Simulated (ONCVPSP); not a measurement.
**How the radius of the f waves shapes an ONCV potential for As**

Aim: generate and test one potential in full, then change the radius of the f waves and see what happens to hardness, ghosts and transferability.

Method: ONCVPSP 4.0.1, PBEsol, scalar-relativistic.

## (1) The atom and the settings

The settings as typed:

```
element                 : arsenic (As, Z = 33)
type                    : optimised norm-conserving Vanderbilt (ONCV)
frozen core             : [Ar]
valence charge          : 15
reference configuration : 3d10 4s2 4p2 (charge +1)
partial waves           : 4s: rc 1.60 bohr, ncon 4, nbas 7, qcut 4.3 1/bohr, 1 projector; 4p: rc 2.00 bohr, ncon 4, nbas 8, qcut 3.9 1/bohr, 2 projectors, debl 1.3 Ha; 3d: rc 0.90 bohr, ncon 4, nbas 9, qcut 14 1/bohr, 2 projectors, debl 0.5 Ha; f scattering state at 0.07 Ha: rc 1.86 bohr, ncon 4, nbas 8, qcut 5.7 1/bohr, 3 projectors, debl 2.7 Ha
local potential         : polynomial inside 0.85 bohr (lpopt 5, dvloc0 0 Ha)
core correction         : polynomial model core, fcfact 0.4
```

The outer shells as boxes (Hund's rule for the drawing; the calculation is spin-unpolarised):

```
[Ar] core
3d [↑↓][↑↓][↑↓][↑↓][↑↓]
4s [↑↓]
4p [↑ ][↑ ][  ]
```

An earlier all-electron run gives the scale for the radii.

All-electron outer shells of the reference configuration (PBEsol, scalar-relativistic, ld1.x):

```tsv
shell	level (eV)	outermost node (bohr)	outermost maximum (bohr)
3s	-199.69	0.25	0.52
3p	-143.25	0.22	0.52
3d	-50.41	–	0.47
4s	-23.38	0.73	1.59
4p	-13.36	0.78	1.90
```

## (2) The first potential

As.dat

```
# ATOM AND REFERENCE CONFIGURATION
# atsym  z   nc   nv     iexc    psfile
  As 33.00    5    3  -116133      upf
#
#   n    l    f
    1    0    2.00
    2    0    2.00
    2    1    6.00
    3    0    2.00
    3    1    6.00
    3    2   10.00
    4    0    2.00
    4    1    2.00
#
# PSEUDOPOTENTIAL AND OPTIMIZATION
# lmax
    3
#
#   l,   rc,      ep,       ncon, nbas, qcut
    0    1.60    0.00    4    7    4.30
    1    2.00    0.00    4    8    3.90
    2    0.90    0.00    4    9   14.00
    3    1.86    0.07    4    8    5.70
#
# LOCAL POTENTIAL
# lloc, lpopt,  rc(5),   dvloc0
    4    5    0.85    0.00
#
# VANDERBILT-KLEINMAN-BYLANDER PROJECTORs
# l, nproj, debl
    0    1    1.30
    1    2    1.30
    2    2    0.50
    3    3    2.70
#
# MODEL CORE CHARGE
# icmod, fcfact, rcfact
    1    0.40    0.00
#
# LOG DERIVATIVE ANALYSIS
# epsh1, epsh2, depsh
   -3.00    5.00    0.02
#
# OUTPUT GRID
# rlmax, drl
    6.00    0.01
#
# TEST CONFIGURATIONS
# ncnf
    4
# nvcnf
#   n    l    f
    3
    3    2   10.00
    4    0    2.00
    4    1    3.00
#
    3
    3    2   10.00
    4    0    2.00
    4    1    1.00
#
    3
    3    2   10.00
    4    0    2.00
    4    1    0.00
#
    3
    3    2    9.00
    4    0    2.00
    4    1    4.00
#
```

Started as:

```console
oncvpsp.x < As.dat > As.out
```

What the program wrote to As.out (without the consistency checks and plot data):

```text
ONCVPSP  (Optimized Norm-Conservinng Vanderbilt PSeudopotential)
scalar-relativistic version 4.0.1

#   n    l    f        energy (Ha)
    1    0    2.00    -4.3070007E+02
    2    0    2.00    -5.4954025E+01
    2    1    6.00    -4.8245256E+01
    3    0    2.00    -7.3385146E+00
    3    1    6.00    -5.2643729E+00
    3    2   10.00    -1.8524255E+00
    4    0    2.00    -8.5928805E-01
    4    1    2.00    -4.9084431E-01

Reference configufation results
  iterations    23
  all-electron total energy (Ha)   -2.25887006D+03

Begin loop to  construct optimized pseudo wave functions
and semi-local pseudopoentials for all angular momenta

Calculating optimized projector #   1

 for l=   0

    Fraction of norm inside rc  0.376204
    Optimizing pswf for qcut=   4.31 a_B^-1,  ecut=   9.29 Ha
    Residual kinetic energy error=  1.87D-03 Ha

    Energy error per electron        Cutoff
         Ha          eV             Ha
         0.01000     0.27211        7.01
         0.00100     0.02721       11.03
         0.00010     0.00272       36.95
         0.00001     0.00027       46.12

   Wellstate for l =  1  n =  5
     eigenvalue =   0.8092
     asymptotic potential =   1.3092
     half-point radius =  3.2053

Calculating optimized projector #   1

 for l=   1

    Fraction of norm inside rc  0.411107
    Optimizing pswf for qcut=   3.90 a_B^-1,  ecut=   7.59 Ha
    Residual kinetic energy error=  6.53D-04 Ha

    Energy error per electron        Cutoff
         Ha          eV             Ha
         0.01000     0.27211        2.46
         0.00100     0.02721        6.61
         0.00010     0.00272       31.81
         0.00001     0.00027       50.56

Calculating optimized projector #   2

 for l=   1

    Fraction of norm inside rc  0.220170
    Optimizing pswf for qcut=   3.90 a_B^-1,  ecut=   7.59 Ha
    Residual kinetic energy error=  1.98D-03 Ha

    Energy error per electron        Cutoff
         Ha          eV             Ha
         0.01000     0.27211        4.23
         0.00100     0.02721        8.49
         0.00010     0.00272       20.22
         0.00001     0.00027       47.70

WARNING wellstate: negative energy specified for n= 4 l=  2
WARNING scattering state with energy  0.25000000
WARNING will be used for the first projector

   Wellstate for l =  2  n =  4
     eigenvalue =   0.2500
     asymptotic potential =   0.7500
     half-point radius =  3.0015

Calculating optimized projector #   1

 for l=   2

    Fraction of norm inside rc  0.788328
    Optimizing pswf for qcut=  14.01 a_B^-1,  ecut=  98.19 Ha
    Residual kinetic energy error=  1.38D-03 Ha

    Energy error per electron        Cutoff
         Ha          eV             Ha
         0.01000     0.27211       85.64
         0.00100     0.02721      104.30
         0.00010     0.00272      364.19
         0.00001     0.00027      478.67

Calculating optimized projector #   2

 for l=   2

    Fraction of norm inside rc  0.040025
    Optimizing pswf for qcut=  14.01 a_B^-1,  ecut=  98.19 Ha
    Residual kinetic energy error=  2.46D-04 Ha

    Energy error per electron        Cutoff
         Ha          eV             Ha
         0.01000     0.27211       72.45
         0.00100     0.02721       89.55
         0.00010     0.00272      109.16
         0.00001     0.00027      224.00

   Wellstate for l =  3  n =  4
     eigenvalue =   0.0700
     asymptotic potential =   0.5700
     half-point radius = 12.0178

   Wellstate for l =  3  n =  5
     eigenvalue =   2.7700
     asymptotic potential =   3.2700
     half-point radius =  2.9335

   Wellstate for l =  3  n =  7
     eigenvalue =   5.4700
     asymptotic potential =   5.9700
     half-point radius =  3.5477

Calculating optimized projector #   1

 for l=   3

    Fraction of norm inside rc  0.002001
    Optimizing pswf for qcut=   5.69 a_B^-1,  ecut=  16.20 Ha
    Residual kinetic energy error=  1.54D-06 Ha

    Energy error per electron        Cutoff
         Ha          eV             Ha
         0.01000     0.27211        1.02
         0.00100     0.02721        2.80
         0.00010     0.00272        7.03
         0.00001     0.00027       12.31

Calculating optimized projector #   2

 for l=   3

    Fraction of norm inside rc  0.323142
    Optimizing pswf for qcut=   5.69 a_B^-1,  ecut=  16.20 Ha
    Residual kinetic energy error=  1.28D-02 Ha

    Energy error per electron        Cutoff
         Ha          eV             Ha
         0.01000     0.27211       16.76
         0.00100     0.02721       32.22
         0.00010     0.00272       85.29
         0.00001     0.00027       98.46

Calculating optimized projector #   3

 for l=   3

    Fraction of norm inside rc  0.119557
    Optimizing pswf for qcut=   5.69 a_B^-1,  ecut=  16.20 Ha
    Residual kinetic energy error=  6.02D-02 Ha

    Energy error per electron        Cutoff
         Ha          eV             Ha
         0.01000     0.27211       21.25
         0.00100     0.02721       36.78
         0.00010     0.00272      111.73
         0.00001     0.00027      127.77

Construct Vanderbilt / Kleinmman-Bylander projectors

B matrix Hermiticity error, ll=   1
   1   2    8.5184E-05

  Orthonormal projector coefficients  7.1632E+00  7.0467E-01

B matrix Hermiticity error, ll=   2
   1   2    2.9701E-04

  Orthonormal projector coefficients -1.9492E+01 -6.9513E+00

B matrix Hermiticity error, ll=   3
   1   2    9.8602E-06
   1   3    5.5118E-06
   2   3   -1.2348E-04

  Orthonormal projector coefficients  7.0612E+00 -6.4943E+00 -2.6736E+00

Model core correction analysis
  based on d2Exc/dn_idn_j

d2excae - all-electron derivatives

   -3.588758D-02   -6.306004D-03   -3.490592D-03
   -6.437534D-03   -2.524111D-02   -1.637003D-02
   -3.650427D-03   -1.745069D-02   -1.180176D-02

d2excps - pseudofunction derivatives with no core correction

   -5.726894D-02   -6.801558D-03   -3.760410D-03
   -6.933114D-03   -2.640260D-02   -1.674070D-02
   -3.920410D-03   -1.782287D-02   -1.179481D-02

rms 2nd derivative error    7.144727E-03

Polynomial model core charge

d2excps - pseudofunction derivatives with core correction

   -4.339858D-02   -5.867589D-03   -3.244743D-03
   -5.999062D-03   -2.547495D-02   -1.632508D-02
   -3.404519D-03   -1.740571D-02   -1.162876D-02

rms 2nd derivative error    2.516811E-03

Pseudoatom total energy -109.447039

Diagnostic tests using Vanderbilt-Kleinman-Bylander pseudopotentials
  1 or more projectors used as specified by nproj input data

   l    rcore       rmatch      e in        delta e   norm test  slope test

   0   1.6030637   1.6517362  -0.8592881  -0.0000040   1.0000002   1.0000593

   1   2.0002122   2.0609429  -0.4908443  -0.0000009   1.0000285   1.0000483
   1   2.0002122   2.0609429   0.8091557   0.0000001   1.0001791   1.0001791

   2   0.9027025   0.9301105  -1.8524255  -0.0000354   1.0002483   1.0002831
   2   0.9027025   0.9301105   0.2500000  -0.0000095   1.0004726   1.0004726

   3   1.8616597   1.9181837   0.0700000   0.0000161   1.0000457   1.0000457
   3   1.8616597   1.9181837   2.7700000   0.0000174   1.0001362   1.0001362
   3   1.8616597   1.9181837   5.4700000   0.0001106   1.0002079   1.0002079

 Testing for bound ghosts
   n   l    E NL Schr. Eq   E Basis Diag.   E Cutoff

       0                       -7.024049     48.62  WARNING - GHOST(-)
   1   0       -0.859292       -0.855645     48.62

   2   1       -0.490845       -0.487976     75.29

   3   2       -1.852461       -1.849686    544.25

   4   3       -0.033221        0.314497    141.13

 Testing for highly-localized positive-energy ghosts
       l    <radius>/rc     E Basis Diag.   E Cutoff

       1        0.481314        3.082632     75.29  WARNING - GHOST(+)

Test configuration 0

   n   l     f        eae           eps        diff
   1   0  2.0000 -430.70007122
   2   0  2.0000  -54.95402540
   2   1  6.0000  -48.24525576
   3   0  2.0000   -7.33851464
   3   1  6.0000   -5.26437289
   3   2 10.0000   -1.85242548   -1.85246086   -3.54D-05
   4   0  2.0000   -0.85928805   -0.85929205   -4.00D-06
   4   1  2.0000   -0.49084431   -0.49084525   -9.42D-07

    Total energies and differences
      AE_ref= -2.25887006D+03  AE_tst= -2.25887006D+03  dif=  0.00D+00
      PS_ref= -1.09447039D+02  PS_tst= -1.09447039D+02  dif= -5.68D-14
      PSP excitation error=  5.68D-14

Test configuration 1

   n   l     f        eae           eps        diff
   1   0  2.0000 -430.33645609
   2   0  2.0000  -54.59333899
   2   1  6.0000  -47.88418540
   3   0  2.0000   -6.97891045
   3   1  6.0000   -4.90480894
   3   2 10.0000   -1.49359592   -1.49514963   -1.55D-03
   4   0  2.0000   -0.53298506   -0.53299433   -9.28D-06
   4   1  3.0000   -0.19096982   -0.19095957    1.02D-05

    Total energies and differences
      AE_ref= -2.25887006D+03  AE_tst= -2.25920662D+03  dif= -3.37D-01
      PS_ref= -1.09447039D+02  PS_tst= -1.09783637D+02  dif= -3.37D-01
      PSP excitation error=  3.79D-05

Test configuration 2

   n   l     f        eae           eps        diff
   1   0  2.0000 -431.13499770
   2   0  2.0000  -55.38271398
   2   1  6.0000  -48.67472718
   3   0  2.0000   -7.76472608
   3   1  6.0000   -5.69044012
   3   2 10.0000   -2.27687320   -2.27417791    2.70D-03
   4   0  2.0000   -1.23077025   -1.23091078   -1.41D-04
   4   1  1.0000   -0.83408751   -0.83423983   -1.52D-04

    Total energies and differences
      AE_ref= -2.25887006D+03  AE_tst= -2.25821072D+03  dif=  6.59D-01
      PS_ref= -1.09447039D+02  PS_tst= -1.08787541D+02  dif=  6.59D-01
      PSP excitation error= -1.55D-04

Test configuration 3

   n   l     f        eae           eps        diff
   1   0  2.0000 -431.62955638
   2   0  2.0000  -55.86714637
   2   1  6.0000  -49.16040720
   3   0  2.0000   -8.24496908
   3   1  6.0000   -6.17039399
   3   2 10.0000   -2.75414620   -2.74762900    6.52D-03
   4   0  2.0000   -1.63395919   -1.63459879   -6.40D-04

    Total energies and differences
      AE_ref= -2.25887006D+03  AE_tst= -2.25719190D+03  dif=  1.68D+00
      PS_ref= -1.09447039D+02  PS_tst= -1.07768213D+02  dif=  1.68D+00
      PSP excitation error= -6.62D-04

Test configuration 4

   n   l     f        eae           eps        diff
   1   0  2.0000 -430.80860478
   2   0  2.0000  -55.11584527
   2   1  6.0000  -48.40251638
   3   0  2.0000   -7.39720024
   3   1  6.0000   -5.31435743
   3   2  9.0000   -1.88598438   -1.91982815   -3.38D-02
   4   0  2.0000   -0.61574159   -0.61260636    3.14D-03
   4   1  4.0000   -0.23746605   -0.23635546    1.11D-03

    Total energies and differences
      AE_ref= -2.25887006D+03  AE_tst= -2.25773315D+03  dif=  1.14D+00
      PS_ref= -1.09447039D+02  PS_tst= -1.08292065D+02  dif=  1.15D+00
      PSP excitation error= -1.81D-02
```

It took 8.3 s on 1 thread, shared host.

The projector energies used in the d channel were -1.852, 0.250 Ha; the program set a typed value aside.

Partial waves on a coarse radial grid (AE all-electron, PS pseudo):

```csv
r (bohr),4p AE,4p PS
0.100,0.1884,0.0049
0.200,0.0394,0.0192
0.300,-0.1850,0.0419
0.400,-0.3007,0.0722
0.500,-0.2987,0.1097
0.600,-0.2191,0.1542
0.700,-0.1000,0.2053
0.800,0.0322,0.2612
0.900,0.1621,0.3197
1.000,0.2812,0.3784
1.100,0.3857,0.4358
1.200,0.4742,0.4914
1.300,0.5469,0.5446
1.400,0.6047,0.5944
1.500,0.6489,0.6386
1.600,0.6809,0.6741
1.700,0.7021,0.6991
1.800,0.7138,0.7131
1.900,0.7175,0.7174
2.000,0.7143,0.7143
2.100,0.7054,0.7054
2.200,0.6918,0.6917
2.300,0.6743,0.6743
2.400,0.6539,0.6539
2.500,0.6311,0.6311
2.600,0.6066,0.6066
```

Densities times 4π (e/bohr³); a dash where the program caps the true core:

```csv
r (bohr),pseudo valence,true core,model core
0.100,1.91,–,43.73
0.300,58.45,162.8,41.02
0.500,72.52,63.76,31.09
0.700,25.63,22.7,16.85
0.900,8.924,6.105,5.938
1.100,3.973,1.497,1.497
1.300,2.165,0.3569,0.3569
1.500,1.396,0.08486,0.08486
1.700,0.9717,0.02028,0.02028
1.900,0.6841,0.004884,0.004884
2.100,0.4781,0.001185,0.001185
2.300,0.3309,0.0002902,0.0002902
2.500,0.2267,7.153e-05,7.153e-05
```

## (3) Transferability, from the output's test configurations

The tests as a table, with energies relative to 3d10 4s2 4p2.

```tsv
valence configuration	charge	ΔE all-electron (eV)	error AE − PS (meV)
3d10 4s2 4p3	0	-9.158	+1.0
3d10 4s2 4p1	+2	17.942	-4.2
3d10 4s2 4p0	+3	45.665	-18
3d9 4s2 4p4	0	30.936	-493
```

## (4) Scattering by logarithmic derivatives

Taken from the files of the generation run. The phase is arctan(r·R′/R) of the radial function R, unwrapped, with energies in Ha. A pole is an energy at which the radial function vanishes at the test radius. The pseudo phase is shifted by a multiple of π to meet the all-electron one at the reference energy. Levels narrower than the energy grid can be missing from the poles. The last column is the largest difference on the grid between −0.5 and +0.5 Ha.

| channel | radius (bohr) | reference (Ha) | poles AE | poles PS | window around the reference with phases within 0.05 rad (Ha) | largest difference near zero (rad) |
| --- | --- | --- | --- | --- | --- | --- |
| s | 1.62 | -0.86 | 2.10 | 1.81 | below 2.6 | 0.006 |
| p | 2.02 | -0.49 | 1.06 | 1.06, 3.16 | below 2.6 | 0.000 |
| d | 0.91 | -1.85 | 0.14 | 0.14 | the whole range | 0.000 |
| f | 1.88 | 0.07 | 3.66 | 3.66 | the whole range | 0.000 |

Phases (rad) along the scan:

```csv
E (Ha),s AE,s PS,p AE,p PS
-2.98,1.023,1.014,1.253,1.252
-2.54,0.881,0.871,1.199,1.198
-2.10,0.635,0.623,1.111,1.110
-1.66,0.189,0.179,0.948,0.947
-1.22,-0.422,-0.425,0.561,0.560
-0.78,-0.886,-0.886,-0.345,-0.345
-0.34,-1.146,-1.148,-1.056,-1.056
0.10,-1.295,-1.300,-1.335,-1.335
0.54,-1.390,-1.399,-1.471,-1.471
0.98,-1.457,-1.470,-1.558,-1.558
1.42,-1.509,-1.526,-1.627,-1.628
1.86,-1.551,-1.576,-1.697,-1.699
2.30,-1.587,-1.625,-1.783,-1.797
2.74,-1.622,-1.678,-1.921,-2.066
3.18,-1.657,-1.747,-2.237,-4.751
3.62,-1.693,-1.852,-3.182,-5.256
4.06,-1.736,-2.065,-4.076,-6.351
4.50,-1.789,-2.704,-4.367,-7.258
4.94,-1.862,-3.857,-4.491,-7.524
```

## (5) Convergence and ghost test

Read off the output, the cutoffs (Ha) at which the residual kinetic energy of the hardest occupied pseudo-wave falls to 1 and 0.1 mHa per electron: 104 Ha and 364 Ha.

The program's own ghost test: GHOST(-) flagged for s at -191.1 eV; GHOST(+) flagged for p at 83.9 eV.

Cutoff (Ha) at which the first wave of each channel reaches a given error (Ha per electron):

```csv
error,s,p,d,f
1.0e-02,7.0,2.5,85.6,1.0
3.2e-03,8.6,3.1,92.6,1.7
1.0e-03,11.0,6.6,104.3,2.8
3.2e-04,20.7,13.0,253.7,4.5
1.0e-04,37.0,31.8,364.2,7.0
3.2e-05,42.3,46.3,394.1,9.8
1.0e-05,46.1,50.6,478.7,12.3
```

[end of part 1 of 3]
